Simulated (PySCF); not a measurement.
# C5H5La (La(Cp)+): the cost of one run

Computed with PySCF 2.14.0. Level: PBE0, La lcecp-0-SVP with ECP47, C def2-SVP, H def2-SVP; scalar-relativistic core potentials, no spin–orbit coupling.

1 further run of the same task is left out (for a known fault of the program).

### Step 1. Where the work starts

11 atoms, charge 1, spin multiplicity 1.

Bond lengths: La1–C2 2.840 Å, La1–C3 2.840 Å, La1–C4 2.840 Å, La1–C5 2.840 Å, La1–C6 2.840 Å, C2–C3 1.422 Å, C2–C6 1.422 Å, C2–H7 1.091 Å, C3–C4 1.422 Å, C3–H8 1.091 Å, C4–C5 1.422 Å, C4–H9 1.091 Å, C5–C6 1.422 Å, C5–H10 1.091 Å, C6–H11 1.091 Å. Angles: C2–La1–C3 29.0°, C2–La1–C4 47.8°, C2–La1–C5 47.8°, C2–La1–C6 29.0°, C3–La1–C4 29.0°, C3–La1–C5 47.8°, C3–La1–C6 47.8°, C4–La1–C5 29.0°, C4–La1–C6 47.8°, C5–La1–C6 29.0°, La1–C2–C3 75.5°, La1–C2–C6 75.5°, La1–C2–H7 117.8°, C3–C2–C6 108.0°, C3–C2–H7 126.0°, C6–C2–H7 126.0°, La1–C3–C2 75.5°, La1–C3–C4 75.5° and more.

As a file:

```xyz
11

La    0.0000    0.0000    0.0000
C     1.2100    0.0000    2.5693
C     0.3739    1.1508    2.5693
C    -0.9789    0.7112    2.5693
C    -0.9789   -0.7112    2.5693
C     0.3739   -1.1508    2.5693
H     2.3000    0.0000    2.6193
H     0.7107    2.1874    2.6193
H    -1.8607    1.3519    2.6193
H    -1.8607   -1.3519    2.6193
H     0.7107   -2.1874    2.6193
```

Formal oxidation states: La +2. Ligands: Cp is cyclopentadienyl. Each metal's 1 4f electrons lie in its core potential, so multiplicities, spins and levels count the valence alone. For divalent La, Ce, Gd or Lu the extra electron is normally 5d or 6s, so this core forces an excited configuration.

### Step 2. SCF at the start, singlet

File run.py (the lines that set the calculation):

```python
mol = gto.M(atom='''
La     0.00000     0.00000     0.00000
C      1.21000     0.00000     2.56930
C      0.37390     1.15080     2.56930
C     -0.97890     0.71120     2.56930
C     -0.97890    -0.71120     2.56930
C      0.37390    -1.15080     2.56930
H      2.30000     0.00000     2.61930
H      0.71070     2.18740     2.61930
H     -1.86070     1.35190     2.61930
H     -1.86070    -1.35190     2.61930
H      0.71070    -2.18740     2.61930''',
    basis={'La': 'lcecp-0-SVP', 'C': 'def2-SVP', 'H': 'def2-SVP'},
    ecp={'La': 'lcecp-0-SVP'},
    charge=1, spin=0)
mf = dft.RKS(mol, xc='PBE0')
mf.grids.atom_grid = (50, 194)  # f atoms: unpruned, at least (60, 302)
mf = mf.density_fit()  # fitting sets: La AutoAux, C def2-universal-JKFIT, H def2-universal-JKFIT
mf.conv_tol = 1e-08; mf.max_cycle = 55
mf.kernel(dm0)  # dm0: free metal ions and neutral atoms
```

Started as:

```
$ OMP_NUM_THREADS=2 python run.py
```

Q: Estimate wall time and peak memory on 2 threads of Arm Neoverse V1, shared host.

About 4.1 s, with a peak of 0.75 GiB.
